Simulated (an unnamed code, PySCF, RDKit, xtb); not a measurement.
# Which structure has the formula LiInH2ClO+?, part 2 of 2

Only the formula LiInH2ClO+ is given (charge +1). Aim: find the structure of lowest free energy at 600 K, then its properties.

xtb, the unnamed code and PySCF; isolated molecules. Earlier steps stand in the parts before.

### 12 Density, orbitals and dipole (PBE0/def2-TZVPD)

input.yaml reads:

```yaml
crystal:
  periodic: [false, false, false]
  atoms:
    - symbol: Cl
      position_ang: [0.284335, -1.561788, 0.662676]
    - symbol: In
      position_ang: [0.520945, -3.806547, 2.034511]
    - symbol: Li
      position_ang: [-0.525322, 0.134141, -0.423505]
    - symbol: O
      position_ang: [-0.621362, 1.709591, -1.369588]
    - symbol: H
      position_ang: [-0.674817, 2.608098, -1.008323]
    - symbol: H
      position_ang: [-0.561436, 1.821241, -2.331136]
basis:
  gaussian:
    orbitals: def2-TZVPD
total_charge: 1
hamiltonian:
  xc: pbe0
output: {forces: true, orbitals: {seedname: orbitals}}
```

Command:

```
$ dft run input.yaml --threads 1 --pin off --max-ram 2610MiB --events-out events.jsonl --progress --plain --runs-dir runs
```

Log, shortened:

```text
Warning: RAYON_NUM_THREADS=1 ignored (pool sized by the plan → 1); use --threads N
Functional definition: PBE0
  name "PBE0"
[...]
1272 factors; their error is unknown
[...]
mean field -19974.06849287 eV, -734.0334782032 hartree, gradient 3.6e-5 eV, S^2 0.000000; 0 other end points of the search recorded, 0 dependent functions left out
[...]
reference -19974.06853652 eV, -734.0334798072 hartree; 25, 25 occupied and 152, 152 virtual orbitals, 1272 factors
Total energy: -19974.06853652 eV, -734.0334798072 hartree
Atom 0 at     0.284335    -1.561788     0.662676 Å, force     0.026489    -0.195215     0.119597 eV/Å
Atom 1 at     0.520945    -3.806547     2.034511 Å, force    -0.010017     0.111675    -0.068178 eV/Å
Atom 2 at    -0.525322     0.134141    -0.423505 Å, force     0.011484    -0.023022     0.014468 eV/Å
Atom 3 at    -0.621362     1.709591    -1.369588 Å, force    -0.021657     0.484847    -0.289007 eV/Å
Atom 4 at    -0.674817     2.608098    -1.008323 Å, force     0.015929    -0.321560    -0.110479 eV/Å
Atom 5 at    -0.561436     1.821241    -2.331136 Å, force    -0.022228    -0.056725     0.333598 eV/Å
Dipole moment:    -0.510652     1.457375    -0.916133 e Å
```

Wall time 9.6 s (1 thread of Arm Neoverse V1, shared host).

### 13 Frequencies after a tight-binding relaxation (GFN2-xTB)

start.xyz reads:

```xyz
6
c941a
Cl     0.284335    -1.561788     0.662676
In     0.520945    -3.806547     2.034511
Li    -0.525322     0.134141    -0.423505
O     -0.621362     1.709591    -1.369588
H     -0.674817     2.608098    -1.008323
H     -0.561436     1.821241    -2.331136
```

Command:

```
$ xtb start.xyz --gfn 2 --ohess tight --chrg 1
```

Log, shortened:

```text
* xtb version 6.7.1
[...]
          :  # basis functions                  30          :
[...]
          :  # electrons                        18          :
[...]
          :  Hamiltonian                  GFN2-xTB          :
[...]
          :  net charge                          1          :
          :  unpaired electrons                  0          :
[...]
   *** convergence criteria satisfied after 11 iterations ***
[...]
   *** GEOMETRY OPTIMIZATION CONVERGED AFTER 13 ITERATIONS ***
[...]
   *** convergence criteria satisfied after 3 iterations ***
[...]
         ::                     SUMMARY                     ::
         :::::::::::::::::::::::::::::::::::::::::::::::::::::
         :: total energy             -10.924384302378 Eh    ::
         :: gradient norm              0.000285913793 Eh/a0 ::
         :: HOMO-LUMO gap              6.484172938830 eV    ::
         ::.................................................::
         :: SCC energy               -10.967408509814 Eh    ::
         :: -> isotropic ES            0.122347826895 Eh    ::
         :: -> anisotropic ES          0.000286017662 Eh    ::
         :: -> anisotropic XC         -0.000571661824 Eh    ::
         :: -> dispersion             -0.002167964955 Eh    ::
         :: repulsion energy           0.043024207436 Eh    ::
         :: add. restraining           0.000000000000 Eh    ::
         :: total charge               1.000000000000 e     ::
         :::::::::::::::::::::::::::::::::::::::::::::::::::::
[...]
         9        2.0000           -0.5617945             -15.2872 (HOMO)
        10                         -0.3235057              -8.8030 (LUMO)
[...]
     #   Z          covCN         q      C6AA      α(0)
     1  17          1.458    -0.350   110.490    16.082
     2  49          0.765     0.572   505.969    59.036
     3   3          1.365     0.636    31.682    17.027
     4   8          2.270    -0.546    23.840     6.594
     5   1          0.810     0.344     0.601     1.217
     6   1          0.810     0.344     0.601     1.217
[...]
          | TOTAL ENERGY              -10.924384302385 Eh   |
          | TOTAL ENTHALPY            -10.891076826347 Eh   |
          | TOTAL FREE ENERGY         -10.932675446643 Eh   |
          | GRADIENT NORM               0.000285877627 Eh/α |
[...]
```

### 14 Electronic excitations (TD-B3LYP/def2-SVPD)

An in-house driver calls PySCF's response routines at TD-B3LYP/def2-SVPD; it has no typed input.

Log:

```text
coarse grid: 29616 points
cycle   1  E = -733.4352039211  dE = -2.023e+01  |g| = 1.797e+00  |ddm| = 1.573e+01
cycle   2  E = -733.4603526652  dE = -2.515e-02  |g| = 1.871e+00  |ddm| = 1.048e+01
cycle   3  E = -734.1282721173  dE = -6.679e-01  |g| = 2.512e-01  |ddm| = 2.816e+00
cycle   4  E = -734.1338455726  dE = -5.573e-03  |g| = 1.818e-01  |ddm| = 3.248e-01
cycle   5  E = -734.1399198710  dE = -6.074e-03  |g| = 1.239e-02  |ddm| = 1.928e-01
cycle   6  E = -734.1399475939  dE = -2.772e-05  |g| = 4.663e-03  |ddm| = 2.676e-02
cycle   7  E = -734.1399546777  dE = -7.084e-06  |g| = 8.344e-04  |ddm| = 8.282e-03
final grid: 58592 points
cycle   8  E = -734.1399118917  dE =  2.323e-08  |g| = 9.718e-04  |ddm| = 3.214e-03
cycle   9  E = -734.1399117595  dE =  1.322e-07  |g| = 1.190e-03  |ddm| = 3.282e-03
cycle  10  E = -734.1399121841  dE = -4.246e-07  |g| = 4.625e-05  |ddm| = 1.757e-03
cycle  11  E = -734.1399121846  dE = -5.191e-10  |g| = 1.479e-05  |ddm| = 7.011e-05
converged SCF energy = -734.1399121846

Static polarisability (au): isotropic 62.213, principal 50.424 51.346 84.867

Singlet excitations
state   eV       nm        f      main configurations
  1   5.4107    229.1   0.04019   H->L+1 0.62, H-2->L+1 0.35
  2   5.4393    227.9   0.04236   H->L 0.57, H-2->L 0.21, H-1->L+1 0.20
  3   5.4888    225.9   0.00093   H-1->L 0.99
  4   5.6129    220.9   0.05618   H-1->L+1 0.49, H->L 0.36, H-2->L 0.12
  5   5.6912    217.9   0.06463   H-2->L+1 0.65, H->L+1 0.32
  6   5.8494    212.0   0.02374   H-2->L 0.62, H-1->L+1 0.26
  7   6.5586    189.0   0.13654   H->L+2 0.75, H-2->L+2 0.14
  8   6.6319    187.0   0.02736   H-1->L+2 0.88, H-1->L+3 0.12

Triplet excitations (Tamm-Dancoff, eV): 4.3092 4.3129 5.3639
```

The roots found:

| excited state | energy (eV) | strength |
| --- | --- | --- |
| 1 | 5.411 | 0.0402 |
| 2 | 5.439 | 0.0424 |
| 3 | 5.489 | 0.0009 |
| 4 | 5.613 | 0.0562 |
| 5 | 5.691 | 0.0646 |
| 6 | 5.849 | 0.0237 |
| 7 | 6.559 | 0.1365 |
| 8 | 6.632 | 0.0274 |

### 15 One electron fewer at the same geometry (PBE0/def2-TZVPD)

input.yaml reads:

```yaml
crystal:
  periodic: [false, false, false]
  atoms:
    - {symbol: Cl, position_ang: [0.284335, -1.561788, 0.662676]}
    - {symbol: In, position_ang: [0.520945, -3.806547, 2.034511]}
    - {symbol: Li, position_ang: [-0.525322, 0.134141, -0.423505]}
    - {symbol: O, position_ang: [-0.621362, 1.709591, -1.369588]}
    - {symbol: H, position_ang: [-0.674817, 2.608098, -1.008323]}
    - {symbol: H, position_ang: [-0.561436, 1.821241, -2.331136]}
basis:
  gaussian: {orbitals: def2-TZVPD}
total_charge: 2
magnetization: {spin_polarized: true, initial_magnetization: 1}
hamiltonian: {xc: {name: PBE0}}
```

Command:

```
$ dft run input.yaml --threads 1 --pin off --max-ram 2610MiB --events-out events.jsonl --progress --plain --runs-dir runs
```

Log:

```text
Warning: RAYON_NUM_THREADS=1 ignored (pool sized by the plan → 1); use --threads N
[... 2 set-up lines as earlier in the session ...]
  parameter a = 0.25
  parameter kappa = 0.804
  parameter beta = 0.06672455060314922
  exchange = (1 - a)*pbe_x(kappa = kappa, mu = beta*pi^2/3) + a*exact_x
  correlation = pbe_c(beta = beta)
1272 factors; their error is unknown
mean field evaluation 1: about -19934.1105 eV, gradient 8.5e1 eV
mean field evaluation 2: about -19662.4478 eV, gradient 1.6e2 eV
mean field evaluation 4: about -19951.1780 eV, gradient 3.2e1 eV
mean field evaluation 8: about -19959.3918 eV, gradient 1.1e1 eV
mean field evaluation 16: about -19960.1093 eV, gradient 4.1e-2 eV
mean field evaluation 32: about -19960.1094 eV, gradient 3.9e-5 eV
mean field -19960.10935167 eV, -733.5204892259 hartree, gradient 1.2e-5 eV, S^2 0.759077; 7 other end points of the search recorded, 0 dependent functions left out
reference -19960.10939359 eV, -733.5204907665 hartree; 25, 24 occupied and 152, 153 virtual orbitals, 1272 factors
Total energy: -19960.10939359 eV, -733.5204907665 hartree
```

Run time: 27 s. Hardware: 1 thread of Arm Neoverse V1, shared host; peak memory 0.48 GiB.

Difference from the parent: 13.96 eV.

### 16 One electron more at the same geometry (PBE0/def2-TZVPD)

input.yaml reads:

```yaml
crystal:
  periodic: [false, false, false]
  atoms:
    - symbol: Cl
      position_ang: [0.284335, -1.561788, 0.662676]
    - symbol: In
      position_ang: [0.520945, -3.806547, 2.034511]
    - symbol: Li
      position_ang: [-0.525322, 0.134141, -0.423505]
    - symbol: O
      position_ang: [-0.621362, 1.709591, -1.369588]
    - symbol: H
      position_ang: [-0.674817, 2.608098, -1.008323]
    - symbol: H
      position_ang: [-0.561436, 1.821241, -2.331136]
basis:
  gaussian:
    orbitals: def2-TZVPD
magnetization:
  spin_polarized: true
  initial_magnetization: 1
hamiltonian:
  xc: {name: PBE0}
scf:
  lower_state_search: off
```

Command:

```
$ dft run input.yaml --threads 1 --pin off --max-ram 2610MiB --events-out events.jsonl --progress --plain --runs-dir runs
```

Log, shortened:

```text
Warning: RAYON_NUM_THREADS=1 ignored (pool sized by the plan → 1); use --threads N
[... 2 set-up lines as earlier in the session ...]
[...]
1272 factors; their error is unknown
[...]
mean field -19977.85169582 eV, -734.1725083470 hartree, gradient 2.4e-6 eV, S^2 0.752647; 0 other end points of the search recorded, 0 dependent functions left out
reference -19977.85174359 eV, -734.1725101025 hartree; 26, 25 occupied and 151, 152 virtual orbitals, 1272 factors
Total energy: -19977.85174359 eV, -734.1725101025 hartree
Checks for a lower state left out: stability, starts, cluster_reference, orbital_swaps, neighbouring_geometries, increment
```

Wall time 81 s (1 thread of Arm Neoverse V1, shared host); peak memory 0.69 GiB.

Parent less the species with the added electron: 3.78 eV.

### 17 The triplet at the same geometry (PBE0/def2-TZVPD)

input.yaml reads:

```yaml
crystal:
  periodic: [false, false, false]
  atoms:
    - {symbol: Cl, position_ang: [0.284335, -1.561788, 0.662676]}
    - {symbol: In, position_ang: [0.520945, -3.806547, 2.034511]}
    - {symbol: Li, position_ang: [-0.525322, 0.134141, -0.423505]}
    - {symbol: O, position_ang: [-0.621362, 1.709591, -1.369588]}
    - {symbol: H, position_ang: [-0.674817, 2.608098, -1.008323]}
    - {symbol: H, position_ang: [-0.561436, 1.821241, -2.331136]}
basis:
  gaussian:
    orbitals: def2-TZVPD
total_charge: 1
magnetization:
  spin_polarized: true
  initial_magnetization: 2
hamiltonian:
  xc: {name: PBE0}
```

Command:

```
$ dft run input.yaml --threads 1 --pin off --max-ram 2610MiB --events-out events.jsonl --progress --plain --runs-dir runs
```

Log, shortened:

```text
Warning: RAYON_NUM_THREADS=1 ignored (pool sized by the plan → 1); use --threads N
[... 7 set-up lines as earlier in the session ...]
1272 factors; their error is unknown
mean field evaluation 1: about -19946.3450 eV, gradient 6.8e1 eV
mean field evaluation 2: about -19606.2241 eV, gradient 1.4e2 eV
mean field evaluation 4: about -19968.4309 eV, gradient 1.9e1 eV
mean field evaluation 8: about -19969.8100 eV, gradient 2.4e-1 eV
mean field evaluation 16: about -19969.8876 eV, gradient 3.2e-3 eV
mean field evaluation 32: about -19969.8876 eV, gradient 2.1e-5 eV
mean field evaluation 64: about -19969.8909 eV, gradient 1.1e-1 eV
mean field -19969.88759975 eV, -733.8798332149 hartree, gradient 2.9e-6 eV, S^2 2.003245; 6 other end points of the search recorded, 0 dependent functions left out
reference -19969.88764969 eV, -733.8798350500 hartree; 26, 24 occupied and 151, 153 virtual orbitals, 1272 factors
Total energy: -19969.88764969 eV, -733.8798350500 hartree
```

It took 2.2 min on 1 thread of Arm Neoverse V1, shared host; peak memory 0.7 GiB.

It lies 4.18 eV above the singlet.

### 18 Stability of the closed-shell solution (PBE0/def2-SVP)

input.py reads:

```python
from pyscf import gto, dft

molecule = gto.Mole()
molecule.atom = '''
Cl       0.284335      -1.561788       0.662676
In       0.520945      -3.806547       2.034511
Li      -0.525322       0.134141      -0.423505
O       -0.621362       1.709591      -1.369588
H       -0.674817       2.608098      -1.008323
H       -0.561436       1.821241      -2.331136
'''
molecule.verbose = 3
molecule.charge = 1
molecule.max_memory = 1860
molecule.ecp = {'In': 'def2-svp'}
molecule.basis = 'def2-svp'
molecule.build()

mf = dft.RKS(molecule, xc='pbe0')
mf = mf.density_fit(auxbasis='def2-universal-jkfit')
mf.grids.level = 3
mf.max_cycle = 100
mf.kernel()
if not mf.converged:
    mf = mf.newton().run(mf.mo_coeff, mf.mo_occ)

energy = mf.e_tot
print(f'total energy: {energy:.8f} hartree')
mo_i, mo_e, stable_i, stable_e = mf.stability(internal=True, external=True, return_status=True)
print('stable: internal', stable_i, 'external', stable_e)
```

Command:

```
$ OMP_NUM_THREADS=1 python input.py
```

Log:

```text
converged SCF energy = -733.777620183995
total energy: -733.77762018 hartree
<class 'pyscf.df.df_jk.DFRKS'> wavefunction is stable in the internal stability analysis
<class 'pyscf.df.df_jk.DFRKS'> wavefunction is stable in the real -> complex stability analysis
<class 'pyscf.df.df_jk.DFRKS'> wavefunction is stable in the RHF/RKS -> UHF/UKS stability analysis
stable: internal True external True
```

### 19 Outcome

This closing draws on all 2 parts.

| quantity | value |
| --- | --- |
| lowest structure found | [OH2][Li][Cl][In] ‡, singlet |
| next finalist | [ClH][Li][OH][In] ‡, singlet, 29.3 kcal/mol higher in G |
| share at equilibrium, among the finalists | 100.0 % |
| funnel | 12 starts, 10 minima at GFN2-xTB, 8 screening runs, 3 relaxed, 2 ranked |
| harmonic wavenumbers, lowest and highest (B3LYP-D3(BJ)/def2-SVP) | 9 and 3858 cm⁻¹ |
| rotational constants, same geometry | 5.499, 0.01972, 0.01971 cm⁻¹ |
| HOMO energy (PBE0/def2-TZVPD) | -11.78 eV |
| LUMO energy (PBE0/def2-TZVPD) | -5.41 eV |
| HOMO–LUMO gap (PBE0/def2-TZVPD) | 6.37 eV |
| lowest excitation (TD-B3LYP/def2-SVPD) | 5.41 eV (f = 0.040) |
| strongest of the states computed, same level | 6.56 eV (f = 0.137) |
| lowest triplet excitation, same level, Tamm-Dancoff | 4.31 eV |
| vertical ionisation energy | 13.96 eV |
| vertical recombination energy (electron added) | 3.78 eV |
| vertical triplet less singlet | +4.18 eV |

In words: `[OH2][Li][Cl][In]` ‡ comes out lowest. Among the finalists first place is clear (29.3 kcal/mol); structures outside the list aren't covered. GFN2-xTB, HF/STO-3G, r2SCAN-D4/def2-SVP, B3LYP-D3(BJ)/def2-SVP, HF/def2-TZVP and MP2/def2-TZVP already put its bonding pattern lowest among the structures in one piece. Spin-orbit coupling, which matters for elements this heavy, is left out. Lowest found is not proven lowest: the search is finite, and each finalist counts with one conformer. Patterns outside the rules of the enumeration were met only by chance. Bonds to the alkali or alkaline-earth atom are largely ionic, and its place along soft bends is ill-defined.

‡ marks the bonded skeleton alone, with all bonds drawn single: no Lewis structure was assigned that passes a check against the bond lengths.
